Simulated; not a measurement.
# Fe: a trial structure relaxed, part 2 of 3

Where does Fe go from the start given, alpha-mercury type (R-3m, No. 166)?

DFT PBE, scalar-relativistic, plane waves, PAW. The steps go on from the part before.

### Step 3. Coarse relaxation

input.yaml reads:

```yaml
crystal:
  lattice:
    - [1.3615014672, 0.7860632386, 1.7581465187]
    - [-1.3615014672, 0.7860632386, 1.7581465187]
    - [0.0, -1.5721264772, 1.7581465187]
  atoms:
    - { symbol: Fe, position: [0.0, 0.0, 0.0], spin: 2.34 }
basis:
  ecutwfc: 420
kpoints:
  mp_grid: { grid: [9, 9, 9] }
hamiltonian:
  xc: pbe
scf:
  occupations: { method: gaussian, width: 0.1 }
  lower_state_search: "off"
output:
  forces: true
  stress: true
  eigenvalues: true
  populations: true
magnetization:
  spin_polarized: true
relax:
  adjacent_minimum: "off"
  f_tol: 0.04
  max_steps: 70
  cell: { stress_tol: 0.4 }
```

Standard output:

```text
Warning: RAYON_NUM_THREADS=1 ignored (pool sized by the plan → 1); use --threads N
Engine: dft, aarch64-unknown-linux-gnu
Pseudopotentials: kind: paw
Pseudopotential: Fe, paw, valence charge 16, recommended cutoff 420 eV (normal), Fe.paw
Functional definition: PBE
  parameter kappa = 0.804
  parameter beta = 0.06672455060314922
  exchange = pbe_x(kappa = kappa, mu = beta*pi^2/3)
  correlation = pbe_c(beta = beta)
Crystal: 1 atoms, lattice volume = 11.290 Å³
Basis set: ecut = 420 eV, 209 PW (Γ), exchange–correlation on 32×32×32 points (8 copies of the dense FFT grid, shifted against one another)
Bands: 14, of which v1, the nominal top of the filled ones, is band 8 counted from 1 (7 counted from 0)
Symmetry: 12 space group operations
Space group: R-3m (ITA 166), of the structure as read, at distance tolerance 2.2e-5 Å
Magnetic group: BNS 166.97 (UNI 1327), of the structure as read, at distance tolerance 2.2e-5 Å
k-points: 85 of 729
Non-local potential: Fe, projectors of the file, l = 0: 3, l = 1: 2, l = 2: 3, l = 3: 1
PAW form: soft (Blöchl's): semilocal exchange-correlation on the pseudo side does not see the compensation charge
PAW one-centre angular grid: Fe, 590 points (default); XC on 64 Gauss nodes
Initial density: superposition of atomic densities (chi_scale 0.1, normalization cell)
Starting moments: Σ|m| = 2.34 μB on 1 of 1 site
Initial wavefunctions: pseudopotential atomic-orbital guess
Functional: x = pbe(κ = 0.804, μ = 0.2195149727645171), c = pbe(β = 0.06672455060314922)
iter 1 solved again at ethr=1.46e-3 eV; its pass at ethr=3.10e-3 eV (dr2=2.34e-1 eV) is discarded
SCF iter   1: F=—  HF=-4480.100573 eV  |F-HF|=—  |Δ(HF+E_count)|=         —  Δρ=4.31e-2 (↑3.65e-2 ↓4.31e-2)  dr2=2.35e-1  dr2_m=6.67e-2  M=2.114 μB ∫|m|=2.118 μB  β_m=0.30  ethr=1.46e-3  ⟨swp⟩=1.0  Hψ=15155  notcnv=0
preconditioner: auto → none  [metal: Δε(μ)=0.008 eV  Ē_g=14.892 eV  σ=0.100 eV  W_gap=0.05  n_scr=0 (ndim 8)  ℏωp=31.3 eV  f_vac=0.000  D(μ)=0.93/eV (n_scr^D=14)]
SCF iter   2: F=—  HF=-4480.128163 eV  |F-HF|=—  |Δ(HF+E_count)|=   2.76e-2  Δρ=2.61e-2 (↑1.52e-2 ↓2.61e-2)  dr2=1.35e-2  dr2_m=4.02e-2  M=2.145 μB ∫|m|=2.156 μB  β_m=1.00  ethr=1.46e-3  ⟨swp⟩=2.7  Hψ=3975  notcnv=0
SCF iter   3: F=—  HF=-4480.177823 eV  |F-HF|=—  |Δ(HF+E_count)|=   4.97e-2  Δρ=1.12e-2 (↑4.72e-3 ↓1.12e-2)  dr2=9.89e-3  dr2_m=1.96e-3  M=2.125 μB ∫|m|=2.163 μB  β_m=1.00  ethr=8.41e-5  ⟨swp⟩=2.0  Hψ=5452  notcnv=0  defer=94
SCF iter   4: F=—  HF=-4480.188759 eV  |F-HF|=—  |Δ(HF+E_count)|=   1.09e-2  Δρ=3.20e-3 (↑3.20e-3 ↓2.44e-3)  dr2=6.84e-4  dr2_m=4.71e-4  M=2.129 μB ∫|m|=2.176 μB  β_m=1.00  ethr=6.18e-5  ⟨swp⟩=2.0  Hψ=3863  notcnv=0  defer=127
SCF iter   5: F=—  HF=-4480.201885 eV  |F-HF|=—  |Δ(HF+E_count)|=   1.31e-2  Δρ=1.69e-3 (↑1.09e-3 ↓1.69e-3)  dr2=1.25e-4  dr2_m=6.28e-5  M=2.130 μB ∫|m|=2.181 μB  β_m=1.00  ethr=4.28e-6  ⟨swp⟩=2.4  Hψ=3406  notcnv=0  defer=128
SCF iter   6: F=—  HF=-4480.210247 eV  |F-HF|=—  |Δ(HF+E_count)|=   8.36e-3  Δρ=8.16e-4 (↑4.48e-4 ↓8.16e-4)  dr2=1.26e-5  dr2_m=2.79e-5  M=2.133 μB ∫|m|=2.184 μB  β_m=0.30  ethr=7.84e-7  ⟨swp⟩=2.0  Hψ=3614  notcnv=0  defer=128
Mixer restart at iter 6: flushing history
spin-set hold released at iteration 6 (site moments contracting): the magnetisation degrees of freedom join the quasi-Newton model from the next iteration; the mixer history was flushed
SCF iter   7: F=—  HF=-4480.215167 eV  |F-HF|=—  |Δ(HF+E_count)|=   4.92e-3  Δρ=9.37e-4 (↑6.11e-4 ↓9.37e-4)  dr2=1.24e-5  dr2_m=4.85e-5  M=2.134 μB ∫|m|=2.186 μB  β_m=0.65  ethr=7.85e-8  ⟨swp⟩=2.0  Hψ=3621  notcnv=0  defer=128
SCF iter   8: F=—  HF=-4480.220592 eV  |F-HF|=—  |Δ(HF+E_count)|=   5.42e-3  Δρ=8.71e-4 (↑2.75e-4 ↓8.71e-4)  dr2=4.72e-5  dr2_m=2.39e-5  M=2.139 μB ∫|m|=2.192 μB  β_m=0.75  ethr=7.72e-8  ⟨swp⟩=3.0  Hψ=4691  notcnv=0  defer=128
SCF iter   9: F=—  HF=-4480.220641 eV  |F-HF|=—  |Δ(HF+E_count)|=   4.94e-5  Δρ=1.10e-3 (↑1.10e-3 ↓4.06e-4)  dr2=1.37e-4  dr2_m=1.90e-5  M=2.140 μB ∫|m|=2.194 μB  β_m=0.75  ethr=7.72e-8  ⟨swp⟩=2.0  Hψ=3648  notcnv=0  defer=128
SCF iter  10: F=—  HF=-4480.220611 eV  |F-HF|=—  |Δ(HF+E_count)|=   3.03e-5  Δρ=6.57e-5 (↑4.06e-5 ↓6.57e-5)  dr2=4.63e-8  dr2_m=2.82e-7  M=2.140 μB ∫|m|=2.194 μB  β_m=0.87  ethr=7.72e-8  ⟨swp⟩=2.0  Hψ=3606  notcnv=0  defer=128
iter 11 did not close the SCF: its close was put off for a magnetic moment that had not settled (scf_convergence_deferred on its scf_iter line)
SCF iter  11: F=-4480.220611 eV  HF=-4480.220611 eV  |F-HF|=1.90e-8  |Δ(HF+E_count)|=   1.59e-7  Δρ=2.44e-5 (↑2.44e-5 ↓7.83e-6)  dr2=3.08e-8  dr2_m=2.13e-8  M=2.140 μB ∫|m|=2.194 μB  β_m=0.94  ethr=2.89e-10  ⟨swp⟩=6.9  Hψ=11064  notcnv=0
iter 12 did not close the SCF: its close was put off until two iterations running show no level that it waits for move by more than its bar (scf_convergence_deferred on its scf_iter line)
SCF iter  12: F=-4480.220611 eV  HF=-4480.220611 eV  |F-HF|=4.03e-9  |Δ(HF+E_count)|=   4.39e-9  Δρ=6.73e-6 (↑6.73e-6 ↓4.29e-6)  dr2=4.07e-9  dr2_m=8.55e-10  M=2.140 μB ∫|m|=2.194 μB  β_m=0.86  ethr=1.92e-10  ⟨swp⟩=2.4  Hψ=6952  notcnv=0
SCF iter  13: F=-4480.220611 eV  HF=-4480.220611 eV  |F-HF|=2.64e-11  |Δ(HF+E_count)|=   1.42e-9  Δρ=1.06e-6 (↑8.06e-7 ↓1.06e-6)  dr2=2.51e-11  dr2_m=7.44e-11  M=2.140 μB ∫|m|=2.194 μB  ethr=2.54e-11  ⟨swp⟩=1.7  Hψ=6766  notcnv=0
SCF 1 converged in 13 iterations: F = -4480.220611 eV  dr2 = 2.51e-11
relax step   1: F+E_penalty+E_count = -4480.22061137 eV  Δ(F+E_penalty+E_count) = +0.000e0 eV  max|allowed force component| = 0.000e0 eV/Å  Δτ_max = 0.0000 Å  P = +9.899 GPa  Ω = 11.290 Å³  (13 SCF iters, dr2 threshold 1.00e-7 eV, accepted)
Crystal: 1 atoms, lattice volume = 11.355 Å³
Basis set: ecut = 420 eV, 211 PW (Γ), exchange–correlation on 32×32×32 points (8 copies of the dense FFT grid, shifted against one another)
Initial density: handed on by an earlier stage of this run
Starting moments: Σ|m| = 2.34 μB on 1 of 1 site; this step starts from the density that it was given
Initial wavefunctions: those handed on with the density
iter 1 solved again at ethr=1.37e-5 eV; its pass at ethr=3.10e-3 eV (dr2=2.19e-3 eV) is discarded
SCF iter   1: F=—  HF=-4480.288357 eV  |F-HF|=—  |Δ(HF+E_count)|=         —  Δρ=5.05e-3 (↑5.05e-3 ↓3.78e-3)  dr2=2.15e-3  dr2_m=1.36e-3  M=2.112 μB ∫|m|=2.176 μB  β_m=0.30  ethr=1.37e-5  ⟨swp⟩=2.0  Hψ=17791  notcnv=0
preconditioner: auto → none  [metal: Δε(μ)=0.012 eV  Ē_g=14.945 eV  σ=0.100 eV  W_gap=0.07  n_scr=0 (ndim 8)  ℏωp=31.2 eV  f_vac=0.000  D(μ)=0.89/eV (n_scr^D=14)]
SCF iter   2: F=—  HF=-4480.288767 eV  |F-HF|=—  |Δ(HF+E_count)|=   4.09e-4  Δρ=3.07e-3 (↑1.88e-3 ↓3.07e-3)  dr2=1.92e-4  dr2_m=5.55e-4  M=2.114 μB ∫|m|=2.179 μB  β_m=0.36  ethr=1.34e-5  ⟨swp⟩=2.5  Hψ=3116  notcnv=0
SCF iter   3: F=—  HF=-4480.289311 eV  |F-HF|=—  |Δ(HF+E_count)|=   5.44e-4  Δρ=1.84e-3 (↑1.76e-3 ↓1.84e-3)  dr2=1.11e-4  dr2_m=2.92e-4  M=2.111 μB ∫|m|=2.176 μB  β_m=0.56  ethr=1.20e-6  ⟨swp⟩=2.4  Hψ=3390  notcnv=0
SCF iter   4: F=—  HF=-4480.289733 eV  |F-HF|=—  |Δ(HF+E_count)|=   4.22e-4  Δρ=3.29e-4 (↑3.29e-4 ↓2.72e-4)  dr2=3.15e-6  dr2_m=7.80e-6  M=2.108 μB ∫|m|=2.174 μB  β_m=0.77  ethr=6.95e-7  ⟨swp⟩=2.2  Hψ=3603  notcnv=0
SCF iter   5: F=—  HF=-4480.289740 eV  |F-HF|=—  |Δ(HF+E_count)|=   6.90e-6  Δρ=7.23e-5 (↑6.69e-5 ↓7.23e-5)  dr2=1.20e-7  dr2_m=4.03e-7  M=2.107 μB ∫|m|=2.173 μB  β_m=0.82  ethr=1.97e-8  ⟨swp⟩=2.1  Hψ=3645  notcnv=0
iter 6 did not close the SCF: its close was put off for a magnetic moment that had not settled (scf_convergence_deferred on its scf_iter line)
SCF iter   6: F=-4480.289740 eV  HF=-4480.289740 eV  |F-HF|=2.37e-8  |Δ(HF+E_count)|=   2.96e-7  Δρ=2.72e-5 (↑2.72e-5 ↓2.34e-5)  dr2=1.13e-8  dr2_m=6.18e-8  M=2.107 μB ∫|m|=2.173 μB  β_m=0.91  ethr=6.25e-10  ⟨swp⟩=5.1  Hψ=11127  notcnv=0
SCF iter   7: F=-4480.289740 eV  HF=-4480.289740 eV  |F-HF|=4.70e-9  |Δ(HF+E_count)|=   4.47e-8  Δρ=1.07e-5 (↑1.07e-5 ↓5.55e-6)  dr2=7.37e-9  dr2_m=3.90e-9  M=2.106 μB ∫|m|=2.172 μB  ethr=7.06e-11  ⟨swp⟩=2.0  Hψ=7403  notcnv=0
SCF 2 converged in 7 iterations: F = -4480.289740 eV  dr2 = 7.37e-9
relax step   2: F+E_penalty+E_count = -4480.28974026 eV  Δ(F+E_penalty+E_count) = -6.913e-2 eV  max|allowed force component| = 0.000e0 eV/Å  Δτ_max = 0.0000 Å  P = +5.094 GPa  Ω = 11.355 Å³  energy of the carried Pulay correction = -5.511e-5 eV  (7 SCF iters, dr2 threshold 1.00e-7 eV, accepted)
Crystal: 1 atoms, lattice volume = 11.309 Å³
Basis set: ecut = 420 eV, 217 PW (Γ), exchange–correlation on 32×32×32 points (8 copies of the dense FFT grid, shifted against one another)
iter 1 solved again at ethr=1.92e-5 eV; its pass at ethr=3.10e-3 eV (dr2=3.07e-3 eV) is discarded
SCF iter   1: F=—  HF=-4480.321814 eV  |F-HF|=—  |Δ(HF+E_count)|=         —  Δρ=8.25e-3 (↑3.33e-3 ↓8.25e-3)  dr2=3.09e-3  dr2_m=2.91e-3  M=2.126 μB ∫|m|=2.195 μB  β_m=0.30  ethr=1.92e-5  ⟨swp⟩=1.8  Hψ=18351  notcnv=0
preconditioner: auto → none  [metal: Δε(μ)=0.011 eV  Ē_g=14.913 eV  σ=0.100 eV  W_gap=0.06  n_scr=0 (ndim 8)  ℏωp=31.2 eV  f_vac=0.000  D(μ)=1.06/eV (n_scr^D=14)]
SCF iter   2: F=—  HF=-4480.322848 eV  |F-HF|=—  |Δ(HF+E_count)|=   1.03e-3  Δρ=5.79e-3 (↑4.62e-3 ↓5.79e-3)  dr2=8.33e-4  dr2_m=2.45e-3  M=2.136 μB ∫|m|=2.206 μB  β_m=0.59  ethr=1.92e-5  ⟨swp⟩=1.4  Hψ=2660  notcnv=0
SCF iter   3: F=—  HF=-4480.324712 eV  |F-HF|=—  |Δ(HF+E_count)|=   1.86e-3  Δρ=4.19e-3 (↑2.18e-3 ↓4.19e-3)  dr2=4.16e-4  dr2_m=9.93e-4  M=2.146 μB ∫|m|=2.218 μB  β_m=0.79  ethr=5.20e-6  ⟨swp⟩=2.8  Hψ=3718  notcnv=0
SCF iter   4: F=—  HF=-4480.325917 eV  |F-HF|=—  |Δ(HF+E_count)|=   1.21e-3  Δρ=3.93e-3 (↑3.93e-3 ↓7.94e-4)  dr2=8.72e-4  dr2_m=5.00e-4  M=2.169 μB ∫|m|=2.245 μB  β_m=0.90  ethr=2.60e-6  ⟨swp⟩=2.0  Hψ=3891  notcnv=0
SCF iter   5: F=—  HF=-4480.325820 eV  |F-HF|=—  |Δ(HF+E_count)|=   9.64e-5  Δρ=7.97e-4 (↑7.97e-4 ↓6.94e-4)  dr2=4.77e-5  dr2_m=2.94e-5  M=2.178 μB ∫|m|=2.256 μB  β_m=0.90  ethr=2.60e-6  ⟨swp⟩=2.8  Hψ=3666  notcnv=0
SCF iter   6: F=—  HF=-4480.325811 eV  |F-HF|=—  |Δ(HF+E_count)|=   9.16e-6  Δρ=1.01e-4 (↑1.01e-4 ↓8.29e-5)  dr2=1.97e-7  dr2_m=8.00e-7  M=2.179 μB ∫|m|=2.257 μB  β_m=0.95  ethr=2.98e-7  ⟨swp⟩=2.3  Hψ=3450  notcnv=0
iter 7 did not close the SCF: its close was put off for a magnetic moment that had not settled (scf_convergence_deferred on its scf_iter line)
SCF iter   7: F=-4480.325812 eV  HF=-4480.325812 eV  |F-HF|=1.68e-8  |Δ(HF+E_count)|=   1.15e-6  Δρ=3.03e-5 (↑3.03e-5 ↓1.27e-5)  dr2=3.02e-8  dr2_m=4.24e-8  M=2.179 μB ∫|m|=2.257 μB  β_m=0.98  ethr=6.25e-10  ⟨swp⟩=6.6  Hψ=12637  notcnv=0
SCF iter   8: F=-4480.325812 eV  HF=-4480.325812 eV  |F-HF|=1.01e-10  |Δ(HF+E_count)|=   1.37e-8  Δρ=2.38e-6 (↑2.38e-6 ↓2.08e-6)  dr2=8.12e-11  dr2_m=4.61e-10  M=2.179 μB ∫|m|=2.257 μB  ethr=1.89e-10  ⟨swp⟩=2.6  Hψ=8095  notcnv=0
SCF 3 converged in 8 iterations: F = -4480.325812 eV  dr2 = 8.12e-11
relax step   3: F+E_penalty+E_count = -4480.32581225 eV  Δ(F+E_penalty+E_count) = -3.607e-2 eV  max|allowed force component| = 0.000e0 eV/Å  Δτ_max = 0.0000 Å  P = +4.616 GPa  Ω = 11.309 Å³  energy of the carried Pulay correction = -4.208e-5 eV  (8 SCF iters, dr2 threshold 1.00e-7 eV, accepted)
[... 11 lines left out ...]
relax step   4: F+E_penalty+E_count = -4480.32944197 eV  Δ(F+E_penalty+E_count) = -3.630e-3 eV  max|allowed force component| = 0.000e0 eV/Å  Δτ_max = 0.0000 Å  P = +2.177 GPa  Ω = 11.455 Å³  energy of the carried Pulay correction = -1.382e-4 eV  (7 SCF iters, dr2 threshold 1.00e-7 eV, accepted)
[... 12 lines left out ...]
relax step   5: F+E_penalty+E_count = -4480.33051799 eV  Δ(F+E_penalty+E_count) = -1.076e-3 eV  max|allowed force component| = 0.000e0 eV/Å  Δτ_max = 0.0000 Å  P = +0.369 GPa  Ω = 11.612 Å³  energy of the carried Pulay correction = -2.363e-4 eV  (7 SCF iters, dr2 threshold 1.00e-7 eV, accepted)
[... 13 lines left out ...]
relax step   6: F+E_penalty+E_count = -4480.33062147 eV  Δ(F+E_penalty+E_count) = -1.035e-4 eV  max|allowed force component| = 0.000e0 eV/Å  Δτ_max = 0.0000 Å  P = +0.059 GPa  Ω = 11.645 Å³  energy of the carried Pulay correction = -2.576e-4 eV  (7 SCF iters, dr2 threshold 1.00e-7 eV, accepted)
[... 13 lines left out ...]
relax step   7: F+E_penalty+E_count = -4480.33484597 eV  Δ(F+E_penalty+E_count) = -4.224e-3 eV  max|allowed force component| = 0.000e0 eV/Å  Δτ_max = 0.0000 Å  P = +0.853 GPa  Ω = 11.645 Å³  stress off target by 2.21e0 GPa  SCF on the basis re-selected at this cell (its energy is not comparable with the rows above)  (7 SCF iters)
[... 12 lines left out ...]
relax step   8: F+E_penalty+E_count = -4480.33551945 eV  Δ(F+E_penalty+E_count) = -6.735e-4 eV  max|allowed force component| = 0.000e0 eV/Å  Δτ_max = 0.0000 Å  P = -0.026 GPa  Ω = 11.734 Å³  energy of the carried Pulay correction = -6.008e-5 eV  (7 SCF iters, dr2 threshold 1.00e-7 eV, accepted)
iter 1 solved again at ethr=8.61e-9 eV; its pass at ethr=3.10e-3 eV (dr2=1.38e-6 eV) is discarded
SCF iter   1: F=—  HF=-4480.335444 eV  |F-HF|=—  |Δ(HF+E_count)|=         —  Δρ=4.38e-4 (↑4.38e-4 ↓2.58e-4)  dr2=1.19e-6  dr2_m=8.94e-7  M=2.335 μB ∫|m|=2.429 μB  β_m=0.30  ethr=8.61e-9  ⟨swp⟩=3.0  Hψ=18367  notcnv=0
preconditioner: auto → none  [metal: Δε(μ)=0.009 eV  Ē_g=14.580 eV  σ=0.100 eV  W_gap=0.05  n_scr=0 (ndim 8)  ℏωp=30.7 eV  f_vac=0.000  D(μ)=1.21/eV (n_scr^D=14)]
SCF iter   2: F=—  HF=-4480.335515 eV  |F-HF|=—  |Δ(HF+E_count)|=   7.05e-5  Δρ=3.06e-4 (↑3.06e-4 ↓1.81e-4)  dr2=5.82e-7  dr2_m=4.38e-7  M=2.335 μB ∫|m|=2.429 μB  β_m=0.65  ethr=7.45e-9  ⟨swp⟩=1.0  Hψ=2380  notcnv=0
SCF iter   3: F=—  HF=-4480.335583 eV  |F-HF|=—  |Δ(HF+E_count)|=   6.77e-5  Δρ=2.49e-6 (↑2.49e-6 ↓1.06e-6)  dr2=6.00e-10  dr2_m=9.77e-11  M=2.335 μB ∫|m|=2.429 μB  β_m=0.58  ethr=3.64e-9  ⟨swp⟩=1.1  Hψ=2396  notcnv=0
SCF iter   4: F=—  HF=-4480.335583 eV  |F-HF|=—  |Δ(HF+E_count)|=   3.94e-7  Δρ=2.23e-6 (↑2.23e-6 ↓1.22e-6)  dr2=8.61e-10  dr2_m=3.98e-11  M=2.335 μB ∫|m|=2.429 μB  β_m=0.58  ethr=3.75e-12  ⟨swp⟩=2.0  Hψ=3762  notcnv=0
SCF iter   5: F=-4480.335583 eV  HF=-4480.335583 eV  |F-HF|=7.28e-12  |Δ(HF+E_count)|=  1.92e-10  Δρ=4.98e-7 (↑4.98e-7 ↓2.88e-7)  dr2=1.31e-11  dr2_m=9.64e-12  M=2.335 μB ∫|m|=2.429 μB  ethr=3.75e-12  ⟨swp⟩=2.3  Hψ=7575  notcnv=0
SCF 9 converged in 5 iterations: F = -4480.335583 eV  dr2 = 1.31e-11
relax step   9: F+E_penalty+E_count = -4480.33558305 eV  Δ(F+E_penalty+E_count) = -6.359e-5 eV  max|allowed force component| = 0.000e0 eV/Å  Δτ_max = 0.0000 Å  P = -0.032 GPa  Ω = 11.734 Å³  stress off target by 1.15e-1 GPa  SCF on the basis re-selected at this cell (its energy is not comparable with the rows above)  (5 SCF iters)
basis re-selected at this cell: Δ(F+E_penalty+E_count) = -6.359e-5 eV, ΔP = -0.007 GPa vs the last step (what re-selecting the basis moved, of the pressure what is left beyond the Pulay correction that the steps carried, after the strain that the cell walked since its last selection, with what the two solves' SCF thresholds leave and, on support functions, any second-order correction that the steps lacked; it is no measure of the basis error at this ecutwfc). This SCF's stress stands 1.15e-1 GPa from its target on what of the cell is left free (relax.cell.stress_tol is 4.00e-1 GPa) and its largest allowed force component is 0.00e0 eV/Å (relax.f_tol is 4.00e-2 eV/Å): within both
SCF converged after 5 iterations
Magnetization: 2.3354 μB (9.1677 up, 6.8323 down)
Absolute magnetization: 2.4288 μB (∫|ρ↑−ρ↓|, with the PAW one-centre terms)
Spin contamination: 0.0352 ħ² per cell (⟨S²⟩ above its minimum at these occupations)
Per-site moments (μB) at R_I (Å): [(2.3654276540381853, 1.0248221089045861)]
Free energy (F): -4480.335583 eV
Harris-Foulkes:  -4480.335583 eV  (|F-HF|=7.28e-12)
Internal energy: -4480.329550 eV  (E = F + TS)
E sigma→0 (E₀):  -4480.332566 eV
Entropy (-TS):   -0.006033 eV (-6.033 meV/atom)
Fermi energy:    17.915182 eV
--- Per-component energies (eV) ---
  E_band       = -221.179595
  E_kinetic    = 349.834107
  E_local      = -2109.793011  (includes V_loc(G=0)·N_el)
  E_nonlocal   = 219.538356
  E_hartree    = 885.206728
  E_xc         = -117.565025
  E_vxc        = -151.364602  (∫ρ·V_xc dr)
  E_paw        = -1366.896326  (= ΣΔE_a)
  E_vpaw       = -299.808921  (= ΣTr[D̂ρ^β])
  E_aug_tail   = 0.000844  (compensation charges beyond the density's cutoff)
  E_ewald      = -2340.655222
  E_smearing   = -0.006033  (= −TS)
  E_closure    = 0.000000  (closes the sum)
  Σ components = -4480.335583   (vs F -4480.335583, Δ=0.00e0)
--- Forces (eV/Å), atoms counted from 1 ---
  atom   1  Fe     0.00000000    -0.00000000    -0.00000000
  max |Σ_I F_I| component: 3.29e-32 eV/Å
--- Stress (GPa, compression-positive) ---
       -0.105946      -0.000000      -0.000000
       -0.000000      -0.105946       0.000000
       -0.000000       0.000000       0.115276
  P = ⅓ Tr σ = -0.0322 GPa (-0.322 kbar)
--- Band table (eV; the first three rows and the last of 170) ---
  k-point 0 ↑: bands = ["-70.2020", "-36.0606", "-36.0606", "-35.9510", "9.4369", "15.4396", "15.4396", "15.9937", "16.6835", "16.6835", "39.0780", "42.6400", "42.6400", "45.8797"]
  k-point 1 ↑: bands = ["-70.1950", "-36.0965", "-36.0639", "-35.9635", "9.8875", "15.3706", "15.5145", "16.0569", "16.6418", "16.6644", "37.4579", "40.4837", "42.3442", "45.6189"]
  k-point 2 ↑: bands = ["-70.1774", "-36.1957", "-36.0723", "-35.9860", "11.1145", "15.2228", "15.5649", "16.1055", "16.6999", "16.8356", "32.7384", "39.8761", "41.8893", "44.6214"]
  k-point 84 ↓: bands = ["-67.3293", "-33.7431", "-33.4169", "-33.3966", "14.8067", "17.3409", "17.8913", "18.1397", "20.1316", "21.4476", "27.0354", "35.5551", "38.7707", "39.1664"]
--- Relaxed structure (7 steps of the walk, 7 accepted, 2 SCFs on fresh bases) ---
  F+E_penalty+E_count = -4480.33558305 eV   max|allowed force component| = 0.000e0 eV/Å   (the final SCF, on the basis selected at the relaxed cell)
  cell:  # Å, volume = 11.7345 Å³
    - [1.3114543630450854, 0.7571685295339893, 1.969546207297278]
    - [-1.3114543630450854, 0.7571685295339893, 1.969546207297278]
    - [-4.387786955942721e-34, -1.5143370590679786, 1.969546207297278]
  atoms:
    - { symbol: Fe, position: [0.0, 0.0, 0.0] }
--- Löwdin populations: 1 site ---
  site symbol       q [e]    m [muB]
     0     Fe     15.7804     2.4002
  spilling = 0.013726 (of n_electrons = 16.000000)
```

It took 20 s on 1 thread of an Arm CPU, shared host; peak memory 0.27 GiB.

The steps of the relaxation:

```csv
step,energy from step 1 (eV/cell),largest force component (eV/Å),pressure (GPa),volume (Å³)
1,0.0000,0.0000,9.90,11.29
2,-0.0691,0.0000,5.09,11.35
3,-0.1052,0.0000,4.62,11.31
4,-0.1088,0.0000,2.18,11.46
5,-0.1099,0.0000,0.37,11.61
6,-0.1100,0.0000,0.06,11.64
7,-0.1142,0.0000,0.85,11.64
8,-0.1149,0.0000,-0.03,11.73
9,-0.1150,0.0000,-0.03,11.73
```

Step 1 is the start. Steps 7, 9 each repeat the geometry before them on a plane-wave basis chosen anew, so the energy can jump there without any move.

Lengths and angles in the start's conventional setting:

|  | before | after | change |
| --- | --- | --- | --- |
| a (Å) | 2.723 | 2.623 | -3.7 % |
| b (Å) | 2.723 | 2.623 | -3.7 % |
| c (Å) | 5.274 | 5.909 | +12.0 % |
| volume (Å³/atom) | 11.29 | 11.73 | +3.9 % |
| shortest distance (Å) | 2.359 | 2.484 | +5.3 % |
| space group (0.01 Å) | R-3m | R-3m | same |

Forces and stress were held to the start's 12 operations: a distortion of lower symmetry was not tested.

By site:

```csv
atom,moment in the atom's sphere (μB),Löwdin electrons
Fe1,2.37,15.78
```

The Löwdin counts miss 0.22 of the 16 electrons, which the atomic orbitals do not span, so they are no charges.

(Continued in part 3 of 3.)
